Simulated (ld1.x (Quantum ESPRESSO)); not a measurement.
# Chlorine: generating and testing a PAW potential, part 2 of 2

Do these settings give a usable potential? It is generated, then checked for transferability, scattering, ghosts and hardness.

ld1.x (Quantum ESPRESSO) 7.5; PBEsol, scalar-relativistic. Earlier steps stand in the parts before.

## 3. Transferability test

Input file Cl.test.in:

```
 &input
   title='Cl', zed=17., rel=1, dft='PBESOL', iswitch=2,
   config='[Ne] 3s2 3p5 3d-2'
 /
 &test
   file_pseudo='Cl.UPF', nconf=8,
   configts(1)='2s2 2p6 3s2 3p5',
   configts(2)='2s2 2p6 3s2 3p4',
   configts(3)='2s2 2p6 3s2 3p3',
   configts(4)='2s2 2p6 3s2 3p2',
   configts(5)='2s1 2p6 3s2 3p5',
   configts(6)='2s2 2p5 3s2 3p5',
   configts(7)='2s2 2p6 3s2 3p4.5',
   configts(8)='2s2 2p6 3s1 3p6'
 /
```

The run is started by

```bash
ld1.x < Cl.test.in > Cl.test.out
```

Cl.test.out, the pseudopotential blocks:

```text
     ---------------------- Testing the pseudopotential ----------------------

     Cl
     scalar relativistic calculation

     atomic number is 17.00   valence charge is 15.00
     dft =SLA  PW   PSX  PSC   lsd =0 sic =0 latt =0  beta=0.20 tr2=1.0E-14
     mesh =1157 r(mesh) = 101.16842 xmin = -7.00 dx = 0.01250

     n l     nl             e AE (Ry)        e PS (Ry)    De AE-PS (Ry)
     1 0     2S   1( 2.00)      -18.53570      -18.53484       -0.00086
     2 1     2P   1( 6.00)      -14.06911      -14.06815       -0.00096
     2 0     3S   1( 2.00)       -1.51541       -1.51538       -0.00003
     3 1     3P   1( 5.00)       -0.62925       -0.62919       -0.00007

     eps = 7.2E-15  iter =  8

     Etot =    -921.482478 Ry,    -460.741239 Ha,  -12537.407812 eV
     Etotps =  -383.140451 Ry,    -191.570226 Ha,   -5212.891404 eV

     Ekin =     372.419111 Ry,     186.209556 Ha,    5067.020140 eV
     Encl =    -946.173676 Ry,    -473.086838 Ha,  -12873.348671 eV
     Ehrt =     245.333619 Ry,     122.666810 Ha,    3337.933934 eV
     Ecxc =     -54.719506 Ry,     -27.359753 Ha,    -744.496807 eV
     (Ecc =      -0.068138 Ry,      -0.034069 Ha,      -0.927061 eV)

     ---------------------- End of pseudopotential test ----------------------

     ---------------------- Testing the pseudopotential ----------------------

     Cl
     scalar relativistic calculation

     atomic number is 17.00   valence charge is 15.00
     dft =SLA  PW   PSX  PSC   lsd =0 sic =0 latt =0  beta=0.20 tr2=1.0E-14
     mesh =1157 r(mesh) = 101.16842 xmin = -7.00 dx = 0.01250

     n l     nl             e AE (Ry)        e PS (Ry)    De AE-PS (Ry)
     1 0     2S   1( 2.00)      -19.47716      -19.47626       -0.00089
     2 1     2P   1( 6.00)      -15.01284      -15.01187       -0.00097
     2 0     3S   1( 2.00)       -2.35258       -2.35251       -0.00007
     3 1     3P   1( 4.00)       -1.42444       -1.42433       -0.00011

     eps = 6.2E-16  iter =  9

     Etot =    -920.465589 Ry,    -460.232794 Ha,  -12523.572332 eV
     Etotps =  -382.123566 Ry,    -191.061783 Ha,   -5199.055968 eV
     dEtot_ae =       1.016889 Ry
     dEtot_ps =       1.016886 Ry,   Delta E=       0.000003 Ry

     Ekin =     371.442765 Ry,     185.721383 Ha,    5053.736279 eV
     Encl =    -931.891074 Ry,    -465.945537 Ha,  -12679.023979 eV
     Ehrt =     232.321215 Ry,     116.160607 Ha,    3160.891154 eV
     Ecxc =     -53.996472 Ry,     -26.998236 Ha,    -734.659421 eV
     (Ecc =      -0.068138 Ry,      -0.034069 Ha,      -0.927061 eV)

     ---------------------- End of pseudopotential test ----------------------

     ---------------------- Testing the pseudopotential ----------------------

     Cl
     scalar relativistic calculation

     atomic number is 17.00   valence charge is 15.00
     dft =SLA  PW   PSX  PSC   lsd =0 sic =0 latt =0  beta=0.20 tr2=1.0E-14
     mesh =1157 r(mesh) = 101.16842 xmin = -7.00 dx = 0.01250

     n l     nl             e AE (Ry)        e PS (Ry)    De AE-PS (Ry)
     1 0     2S   1( 2.00)      -20.58292      -20.58195       -0.00097
     2 1     2P   1( 6.00)      -16.12288      -16.12185       -0.00104
     2 0     3S   1( 2.00)       -3.29449       -3.29437       -0.00012
     3 1     3P   1( 3.00)       -2.32496       -2.32483       -0.00013

     eps = 7.9E-15  iter =  9

     Etot =    -918.598883 Ry,    -459.299442 Ha,  -12498.174506 eV
     Etotps =  -380.256839 Ry,    -190.128420 Ha,   -5173.657863 eV
     dEtot_ae =       2.883595 Ry
     dEtot_ps =       2.883612 Ry,   Delta E=      -0.000017 Ry

     Ekin =     369.621729 Ry,     184.810865 Ha,    5028.959819 eV
     Encl =    -914.888149 Ry,    -457.444074 Ha,  -12447.687393 eV
     Ehrt =     218.160389 Ry,     109.080194 Ha,    2968.223302 eV
     Ecxc =     -53.150809 Ry,     -26.575404 Ha,    -723.153592 eV
     (Ecc =      -0.068138 Ry,      -0.034069 Ha,      -0.927061 eV)

     ---------------------- End of pseudopotential test ----------------------

     ---------------------- Testing the pseudopotential ----------------------

     Cl
     scalar relativistic calculation

     atomic number is 17.00   valence charge is 15.00
     dft =SLA  PW   PSX  PSC   lsd =0 sic =0 latt =0  beta=0.20 tr2=1.0E-14
     mesh =1157 r(mesh) = 101.16842 xmin = -7.00 dx = 0.01250

     n l     nl             e AE (Ry)        e PS (Ry)    De AE-PS (Ry)
     1 0     2S   1( 2.00)      -21.83323      -21.83219       -0.00104
     2 1     2P   1( 6.00)      -17.37977      -17.37865       -0.00112
     2 0     3S   1( 2.00)       -4.32060       -4.32039       -0.00020
     3 1     3P   1( 2.00)       -3.31202       -3.31189       -0.00013

     eps = 1.0E-15  iter = 10

     Etot =    -915.787193 Ry,    -457.893597 Ha,  -12459.919519 eV
     Etotps =  -377.445081 Ry,    -188.722540 Ha,   -5135.401939 eV
     dEtot_ae =       5.695284 Ry
     dEtot_ps =       5.695371 Ry,   Delta E=      -0.000086 Ry

     Ekin =     366.859668 Ry,     183.429834 Ha,    4991.380057 eV
     Encl =    -895.405614 Ry,    -447.702807 Ha,  -12182.614008 eV
     Ehrt =     203.317074 Ry,     101.658537 Ha,    2766.269718 eV
     Ecxc =     -52.216208 Ry,     -26.108104 Ha,    -710.437706 eV
     (Ecc =      -0.068138 Ry,      -0.034069 Ha,      -0.927061 eV)

     ---------------------- End of pseudopotential test ----------------------

     ---------------------- Testing the pseudopotential ----------------------

     Cl
     scalar relativistic calculation

     atomic number is 17.00   valence charge is 15.00
     dft =SLA  PW   PSX  PSC   lsd =0 sic =0 latt =0  beta=0.20 tr2=1.0E-14
     mesh =1157 r(mesh) = 101.16842 xmin = -7.00 dx = 0.01250

     n l     nl             e AE (Ry)        e PS (Ry)    De AE-PS (Ry)
     1 0     2S   1( 1.00)      -21.02985      -21.02862       -0.00123
     2 1     2P   1( 6.00)      -16.67569      -16.67081       -0.00488
     2 0     3S   1( 2.00)       -2.57695       -2.57588       -0.00107
     3 1     3P   1( 5.00)       -1.59949       -1.59954        0.00005

     eps = 4.1E-15  iter = 22

     Etot =    -901.722322 Ry,    -450.861161 Ha,  -12268.557192 eV
     Etotps =  -363.380514 Ry,    -181.690257 Ha,   -4944.043756 eV
     dEtot_ae =      19.760156 Ry
     dEtot_ps =      19.759938 Ry,   Delta E=       0.000219 Ry

     Ekin =     352.253129 Ry,     176.126565 Ha,    4792.647979 eV
     Encl =    -881.875265 Ry,    -440.937633 Ha,  -11998.524233 eV
     Ehrt =     218.278471 Ry,     109.139236 Ha,    2969.829895 eV
     Ecxc =     -52.036849 Ry,     -26.018424 Ha,    -707.997397 eV
     (Ecc =      -0.068138 Ry,      -0.034069 Ha,      -0.927061 eV)

     ---------------------- End of pseudopotential test ----------------------

     ---------------------- Testing the pseudopotential ----------------------

     Cl
     scalar relativistic calculation

     atomic number is 17.00   valence charge is 15.00
     dft =SLA  PW   PSX  PSC   lsd =0 sic =0 latt =0  beta=0.20 tr2=1.0E-14
     mesh =1157 r(mesh) = 101.16842 xmin = -7.00 dx = 0.01250

     n l     nl             e AE (Ry)        e PS (Ry)    De AE-PS (Ry)
     1 0     2S   1( 2.00)      -21.15530      -21.14731       -0.00799  !
     2 1     2P   1( 5.00)      -16.85091      -16.83381       -0.01711  !
     2 0     3S   1( 2.00)       -2.57905       -2.57645       -0.00259
     3 1     3P   1( 5.00)       -1.60349       -1.60348       -0.00001

     eps = 4.6E-15  iter = 17

     Etot =    -906.052291 Ry,    -453.026146 Ha,  -12327.469427 eV
     Etotps =  -367.716095 Ry,    -183.858047 Ha,   -5003.032339 eV
     dEtot_ae =      15.430187 Ry
     dEtot_ps =      15.424357 Ry,   Delta E=       0.005830 Ry

     Ekin =     358.384577 Ry,     179.192288 Ha,    4876.070573 eV
     Encl =    -891.178371 Ry,    -445.589186 Ha,  -12125.099435 eV
     Ehrt =     217.120041 Ry,     108.560021 Ha,    2954.068653 eV
     Ecxc =     -52.042342 Ry,     -26.021171 Ha,    -708.072130 eV
     (Ecc =      -0.068138 Ry,      -0.034069 Ha,      -0.927061 eV)

     ---------------------- End of pseudopotential test ----------------------

     ---------------------- Testing the pseudopotential ----------------------

     Cl
     scalar relativistic calculation

     atomic number is 17.00   valence charge is 15.00
     dft =SLA  PW   PSX  PSC   lsd =0 sic =0 latt =0  beta=0.20 tr2=1.0E-14
     mesh =1157 r(mesh) = 101.16842 xmin = -7.00 dx = 0.01250

     n l     nl             e AE (Ry)        e PS (Ry)    De AE-PS (Ry)
     1 0     2S   1( 2.00)      -18.98410      -18.98323       -0.00087
     2 1     2P   1( 6.00)      -14.51842      -14.51746       -0.00096
     2 0     3S   1( 2.00)       -1.91910       -1.91905       -0.00005
     3 1     3P   1( 4.50)       -1.01205       -1.01196       -0.00009

     eps = 4.6E-15  iter =  7

     Etot =    -921.073510 Ry,    -460.536755 Ha,  -12531.843527 eV
     Etotps =  -382.731489 Ry,    -191.365745 Ha,   -5207.327189 eV
     dEtot_ae =       0.408967 Ry
     dEtot_ps =       0.408962 Ry,   Delta E=       0.000005 Ry

     Ekin =     372.029712 Ry,     186.014856 Ha,    5061.722094 eV
     Encl =    -939.395164 Ry,    -469.697582 Ha,  -12781.122321 eV
     Ehrt =     239.009911 Ry,     119.504956 Ha,    3251.895503 eV
     Ecxc =     -54.375948 Ry,     -27.187974 Ha,    -739.822464 eV
     (Ecc =      -0.068138 Ry,      -0.034069 Ha,      -0.927061 eV)

     ---------------------- End of pseudopotential test ----------------------

     ---------------------- Testing the pseudopotential ----------------------

     Cl
     scalar relativistic calculation

     atomic number is 17.00   valence charge is 15.00
     dft =SLA  PW   PSX  PSC   lsd =0 sic =0 latt =0  beta=0.20 tr2=1.0E-14
     mesh =1157 r(mesh) = 101.16842 xmin = -7.00 dx = 0.01250

     n l     nl             e AE (Ry)        e PS (Ry)    De AE-PS (Ry)
     1 0     2S   1( 2.00)      -18.63534      -18.63372       -0.00162
     2 1     2P   1( 6.00)      -14.16733      -14.16535       -0.00198
     2 0     3S   1( 1.00)       -1.56365       -1.56355       -0.00009
     3 1     3P   1( 6.00)       -0.66919       -0.66912       -0.00007

     eps = 3.9E-15  iter = 12

     Etot =    -920.592127 Ry,    -460.296064 Ha,  -12525.293977 eV
     Etotps =  -382.250076 Ry,    -191.125038 Ha,   -5200.777232 eV
     dEtot_ae =       0.890351 Ry
     dEtot_ps =       0.890375 Ry,   Delta E=      -0.000025 Ry

     Ekin =     371.626211 Ry,     185.813106 Ha,    5056.232190 eV
     Encl =    -943.490883 Ry,    -471.745442 Ha,  -12836.847419 eV
     Ehrt =     244.234392 Ry,     122.117196 Ha,    3322.978183 eV
     Ecxc =     -54.619796 Ry,     -27.309898 Ha,    -743.140186 eV
     (Ecc =      -0.068138 Ry,      -0.034069 Ha,      -0.927061 eV)

     ---------------------- End of pseudopotential test ----------------------
```

Excitation and ionisation energies from 2s2 2p6 3s2 3p5, with the error of the potential.

| valence configuration | charge | ΔE all-electron (eV) | error AE − PS (meV) |
| --- | --- | --- | --- |
| 2s2 2p6 3s2 3p4 | +1 | 13.835 | 0.0 |
| 2s2 2p6 3s2 3p3 | +2 | 39.233 | -0.2 |
| 2s2 2p6 3s2 3p2 | +3 | 77.488 | -1.2 |
| 2s1 2p6 3s2 3p5 | +1 | 268.851 | +3.0 |
| 2s2 2p5 3s2 3p5 | +1 | 209.938 | +79 |
| 2s2 2p6 3s2 3p4.5 | +0.5 | 5.564 | +0.1 |
| 2s2 2p6 3s1 3p6 | 0 | 12.114 | -0.3 |

## 4. Scattering by logarithmic derivatives

Taken from the files of the generation run. The phase is arctan(r·u′/u) with u = r·R, unwrapped, with energies in Ry. A pole is an energy at which the radial function vanishes at the test radius. The pseudo phase is shifted by a multiple of π to meet the all-electron one at the reference energy. Levels narrower than the energy grid can be missing from the poles. Left out: s, where the overlap operator is not positive , so their phases aren't trusted. The last column is the largest difference on the grid between −1 and +1 Ry.

| channel | radius (bohr) | reference (Ry) | poles AE | poles PS | window around the reference with phases within 0.05 rad (Ry) | largest difference near zero (rad) |
| --- | --- | --- | --- | --- | --- | --- |
| p | 1.05 | -0.63 | -13.64 | -13.64 | the whole range | 0.000 |
| d | 1.05 | -0.05 | none | none | the whole range | 0.000 |

Phases (rad) along the scan:

```csv
E (Ry),p AE,p PS,d AE,d PS
-21.00,1.326,1.326,1.363,1.364
-19.80,1.312,1.312,1.357,1.357
-18.60,1.293,1.293,1.351,1.351
-17.40,1.264,1.264,1.343,1.343
-16.20,1.206,1.206,1.335,1.335
-15.00,0.960,0.960,1.326,1.326
-13.80,-1.505,-1.504,1.316,1.316
-12.60,-1.732,-1.732,1.305,1.305
-11.40,-1.794,-1.794,1.292,1.292
-10.20,-1.832,-1.832,1.277,1.277
-9.00,-1.864,-1.864,1.259,1.259
-7.80,-1.896,-1.896,1.238,1.238
-6.60,-1.932,-1.932,1.212,1.213
-5.40,-1.974,-1.974,1.181,1.181
-4.20,-2.027,-2.027,1.140,1.140
-3.00,-2.097,-2.097,1.086,1.086
-1.80,-2.194,-2.194,1.010,1.010
-0.60,-2.337,-2.337,0.898,0.898
0.60,-2.559,-2.559,0.718,0.718
1.80,-2.905,-2.905,0.413,0.414
3.00,-3.361,-3.361,-0.073,-0.069
4.20,-3.784,-3.784,-0.604,-0.598
```

## 5. Plane-wave convergence, by spherical Bessel functions

A separate test, outside the generator: the pseudo-atom's Hamiltonian at the reference potential is diagonalised in spherical Bessel functions j_l(qr) that vanish at 20 bohr, with q² up to the cutoff.

No cutoffs are read. The overlap operator is not positive in s (lowest eigenvalue -0.231), so the test is not defined there. The ghost test is not conclusive.

## 6. What came out

What follows sums up all 2 parts.

```
                                                quantity                         value
                                                 cutoffs                not determined
                                            bound ghosts                not determined
                       largest miss of a reference level                   13 meV (2p)
                            largest test error (AE − PS)  +79 meV, for 2s2 2p5 3s2 3p5
largest phase difference near zero energy, channels read                     0.000 rad
         lowest eigenvalue of the overlap (Bessel basis)                    -0.231 (s)
               density cutoff estimated by the generator                       1016 Ry
```

In words: The overlap operator is not positive definite in s, so a plane-wave run would break down once the basis is large enough. The worst unpolarised test, 2s2 2p5 3s2 3p5, is off by 79 meV on 209.9 eV; by total energies transferability rates as fair. That test lies far up in energy; among those under 40 eV, nearer to bonding, the largest error is 0.3 meV. No cutoffs are read. Ghosts could not be judged. Near zero energy the phases of the channels with partial waves that could be evaluated agree within 0.001 rad.

The calculation behind this took 1.1 s on one thread of Arm Neoverse V2. The machine was shared with other jobs, which can slow a run.
